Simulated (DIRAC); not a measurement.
**H2In+: PBE/cc-pVDZ (ECP-SF, core potential, basis special In:cc-pVDZ-PP)**

Aim: the energy difference between two shapes of H2In+ at PBE/cc-pVDZ (ECP-SF, core potential, basis special In:cc-pVDZ-PP), from 2 runs. 

The calculation is run with DIRAC 26.1 (patched).

### 1 The molecule

H2In+ has 3 atoms, charge +1, and is taken as a singlet. Geometry: optimised at PBE0/ECP-SO.

Bond lengths: In1–H2 1.673 Å, In1–H3 1.673 Å. Angles: H2–In1–H3 180.0°.

### 2 The energy at PBE/cc-pVDZ (ECP-SF, core potential, basis special In:cc-pVDZ-PP)

Contents of mol.mol:

```
DIRAC
H2In
cc-pVDZ
C   2  1           A
       49.    1
In        0.00000000      0.00000000      0.00000000
LARGE BASIS cc-pVDZ-PP
ECPLIB ECPDS28MDFSF
        1.    2
H1        0.00000000      0.00000000      1.67263180
H2        0.00000000      0.00000000     -1.67263180
LARGE BASIS cc-pVDZ
FINISH
```

Contents of scf.inp:

```
**DIRAC
.TITLE
 PBE on H2In
.WAVE FUNCTION
.PROPERTIES
**HAMILTONIAN
.ECP
.DFT
PBE
**WAVE FUNCTION
.SCF
**PROPERTIES
.DIPOLE
**END OF INPUT
```

On the command line:

```sh
pam --inp=scf.inp --mol=mol.mol --noarch --mw=122 --aw=276
```

Log:

```text
**************************************************************************
    ******************************  PBE on H2In ******************************
    **************************************************************************

 Jobs in this run:
   * Wave function
   * Properties

    **************************************************************************
    ************************** General DIRAC set-up **************************
    **************************************************************************

[... 270 lines left out ...]
   Weighted mixed functional:
[... 44 lines left out ...]
 * Convergence on norm of error vector (gradient).
[... 1 line left out ...]
   Allowed convergence:1.000D-06
[... 29 lines left out ...]
 * Dipole origin   (a.u.):      0.0000000000      0.0000000000      0.0000000000
[... 138 lines left out ...]
* Convergence on norm of error vector (gradient).
[... 5 lines left out ...]
* EVCVAL - convergence in error vector (gradient)
[... 22 lines left out ...]
   Nuclear repulsion energy                 :      13.44589493522723
[... 87 lines left out ...]
* Dipole moment:
[... 1 line left out ...]
          Electronic               Nuclear                  Total
          contribution             contribution             contribution
----------------------------------------------------------------------------
x         0.00000000 Debye         0.00000000 Debye         0.00000000 Debye
y         0.00000000 Debye         0.00000000 Debye         0.00000000 Debye
z         0.00000000 Debye         0.00000000 Debye         0.00000000 Debye
----------------------------------------------------------------------------
x         0.00000000 a.u.          0.00000000 a.u.          0.00000000 a.u.
y         0.00000000 a.u.          0.00000000 a.u.          0.00000000 a.u.
z         0.00000000 a.u.          0.00000000 a.u.          0.00000000 a.u.
----------------------------------------------------------------------------

 1 a.u. =   2.54174647 Debye

 * Closing HDF5 checkpoint file
    - Checkpoint file contains all required data, can be used for restarts
    - Checkpoint file closed

*****************************************************
********** E N D   of   D I R A C  output  **********
*****************************************************

>>>> Total WALL time used in DIRAC: 1s
```

It took 1.8 s on 1 thread of AMD EPYC, shared host; peak memory 0.072 GiB.

### 3 The distorted shape at the same level

Contents of mol.mol:

```
DIRAC
H2In
cc-pVDZ
C   2  1 0         A
       49.    1
In       -0.25393100      0.05186600      0.09107400
LARGE BASIS cc-pVDZ-PP
ECPLIB ECPDS28MDFSF
        1.    2
H1        0.08603900     -0.00536800      1.76346500
H2        0.03434500     -0.22637700     -1.70083000
LARGE BASIS cc-pVDZ
FINISH
```

Contents of calc.inp:

```
**DIRAC
.WAVE FUNCTION
.PROPERTIES
**HAMILTONIAN
.ECP
.DFT
PBE
**WAVE FUNCTION
.SCF
**PROPERTIES
.DIPOLE
**END OF INPUT
```

On the command line:

```sh
pam --inp=calc.inp --mol=mol.mol --noarch --mw=122 --aw=276
```

Log:

```text
*************************************************************************
    ********************* DIRAC: No title specified !!! *********************
    *************************************************************************

 Jobs in this run:
   * Wave function
   * Properties

    **************************************************************************
    ************************** General DIRAC set-up **************************
    **************************************************************************

[... 78 lines left out ...]
  Nuclear contribution to electric dipole moment :   -9.849568152494    1.620328659124    3.732566256906 a.u.;  origin (0,0,0)
[... 140 lines left out ...]
   to improve convergence (default value).
[... 2 lines left out ...]
 * Convergence on norm of error vector (gradient).
[... 1 line left out ...]
   Allowed convergence:1.000D-06
[... 10 lines left out ...]
 * No quadratic convergent Hartree-Fock
[... 106 lines left out ...]
   DFT exchange-correlation energy:               =        -8.2074528473083976
[... 16 lines left out ...]
* Convergence on norm of error vector (gradient).
[... 3 lines left out ...]
* ERGVAL - convergence in total energy
[... 1 line left out ...]
* EVCVAL - convergence in error vector (gradient)
[... 14 lines left out ...]
                                   TOTAL ENERGY
[... 10 lines left out ...]
   Total energy                             :    -191.00517029383272
[... 41 lines left out ...]
* Dipole moment:
[... 1 line left out ...]
          Electronic               Nuclear                  Total
          contribution             contribution             contribution
----------------------------------------------------------------------------
x        23.54364267 Debye       -25.03510510 Debye        -1.49146243 Debye
y        -3.72675541 Debye         4.11846465 Debye         0.39170924 Debye
z        -9.03360292 Debye         9.48723711 Debye         0.45363419 Debye
----------------------------------------------------------------------------
x         9.26278169 a.u.         -9.84956815 a.u.         -0.58678647 a.u.
y        -1.46621839 a.u.          1.62032866 a.u.          0.15411027 a.u.
z        -3.55409283 a.u.          3.73256626 a.u.          0.17847342 a.u.
----------------------------------------------------------------------------

 1 a.u. =   2.54174647 Debye

 * Closing HDF5 checkpoint file
    - Checkpoint file contains all required data, can be used for restarts
    - Checkpoint file closed

*****************************************************
********** E N D   of   D I R A C  output  **********
*****************************************************

>>>> Total WALL time used in DIRAC: 9s
```

Wall time 9.6 s (1 thread of AMD EPYC, shared host); peak memory 0.072 GiB.

### 4 Summary of results

At PBE/cc-pVDZ (ECP-SF, core potential, basis special In:cc-pVDZ-PP):

| quantity | value |
| --- | --- |
| first shape: total energy | -191.01495 Eh |
| first shape: HOMO energy | -14.54 eV |
| first shape: LUMO energy | -8.66 eV |
| first shape: HOMO–LUMO gap | 5.88 eV |
| distorted shape: total energy | -191.00517 Eh |
| distorted shape: HOMO energy | -14.14 eV |
| distorted shape: LUMO energy | -9.45 eV |
| distorted shape: HOMO–LUMO gap | 4.69 eV |
| energy change with the atoms displaced | 0.266 eV |

**Reading.** With the atoms displaced the energy rises by 0.27 eV (25.7 kJ/mol). The first shape isn't relaxed at this level, so the change isn't measured from a minimum.
